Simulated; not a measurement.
This script for a rigid scan of one bond length of AlBH₅NO, SMILES OB[NH][AlH2] with the program through its Python package holds a mistake.

Script `albh5no.py`:
```python
"""Potential curve of AlBH5NO along one bond."""

import dft as az
import numpy as np


def main() -> None:
    geometry_ang = [
        ("O", (-0.4985, 2.0448, -0.4971)),
        ("B", (0.1923, 0.9373, -0.002)),
        ("N", (-0.5732, -0.1797, 0.7029)),
        ("Al", (-0.1278, -1.7944, -0.2398)),
        ("H", (-0.5595, 2.7239, 0.2281)),
        ("H", (1.3732, 0.9229, -0.117)),
        ("H", (-0.0797, -0.2749, 1.6659)),
        ("H", (1.3045, -2.4124, -0.1697)),
        ("H", (-0.9428, -2.0138, -1.5883)),
    ]
    albh5no = az.Crystal.molecule()
    for symbol, xyz in geometry_ang:
        albh5no = albh5no.atom(symbol, xyz)

    symbols = [site.symbol for site in albh5no.cartesian_sites]
    start = np.array([site.position_ang for site in albh5no.cartesian_sites])
    axis = (start[7] - start[3]) / np.linalg.norm(start[7] - start[3])
    moving = [7]
    lengths, energies = [1.374, 1.437, 1.499, 1.562, 1.624, 1.686, 1.749, 1.843], []
    for length in lengths:
        xyz = start.copy()
        xyz[moving] += (length - np.linalg.norm(start[7] - start[3])) * axis
        point = az.Crystal.molecule()
        for symbol, place in zip(symbols, xyz):
            point = point.atom(symbol, place.tolist())
        model = (
            point.calculation()
            .basis(gaussian="def2-SVP")
            .functional("HF")
            .kpoints(2, 2, 2)
        )
        summary = model.run(threads=1).report
        energies.append(summary["free_energy_ev"])
        print(f"r = {length:6.3f} A  E = {energies[-1]:.5f} eV  <S^2> = {abs(summary['mean_field']['state']['spin_squared']):.3f}")

    # quartic fit about the minimum
    fit = np.polynomial.Polynomial.fit(lengths, np.array(energies) - min(energies), 4).convert()
    roots = [r.real for r in fit.deriv().roots() if abs(r.imag) < 1e-9 and fit.deriv(2)(r.real) > 0]
    r_e = min(roots, key=lambda r: abs(r - lengths[int(np.argmin(energies))]))
    print(f"minimum of the fit at {r_e:.4f} A, force constant {fit.deriv(2)(r_e):.2f} eV/A^2")


if __name__ == "__main__":
    main()
```

`python albh5no.py` gives:
```text
Traceback (most recent call last):
  File "albh5no.py", line 52, in <module>
    main()
    ~~~~^^
  File "albh5no.py", line 40, in main
    summary = model.run(threads=1).report
              ~~~~~~~~~^^^^^^^^^^^
  ...
dft.RefusalError: invalid value for `basis.gaussian`: such a run doesn't read kpoints; remove what it names
```
(Library frames cut from the traceback.)

Why does it end like this?

The fault: a molecule in a Gaussian basis takes no k-points. The change:

```diff
--- before
+++ after
@@ -37,3 +37,2 @@
             .functional("HF")
-            .kpoints(2, 2, 2)
         )
```

With that change:

```console
$ python albh5no.py
r =  1.374 A  E = -10847.85638 eV  <S^2> = 0.000
r =  1.437 A  E = -10848.08222 eV  <S^2> = 0.000
r =  1.499 A  E = -10848.20720 eV  <S^2> = 0.000
r =  1.562 A  E = -10848.25581 eV  <S^2> = 0.000
r =  1.624 A  E = -10848.24281 eV  <S^2> = 0.000
r =  1.686 A  E = -10848.18253 eV  <S^2> = 0.000
r =  1.749 A  E = -10848.08370 eV  <S^2> = 0.000
r =  1.843 A  E = -10847.88433 eV  <S^2> = 0.000
minimum of the fit at 1.5774 A, force constant 14.75 eV/A^2
```

Notes:
- Total energies depend on the basis set; only differences at equal settings carry meaning.
- The rest of the molecule is held rigid at a force-field or estimated start geometry, and the basis set is modest; single-reference methods fail as a bond breaks.
- Hartree-Fock leaves correlation out, so bond, atomisation and ionisation energies come out well too low.
- The orbitals are restricted, so S² is zero by construction.
- Wall time of the script: 7.7 s on 1 thread of Arm Neoverse V1 (shared host), peak memory 0.2 GiB.
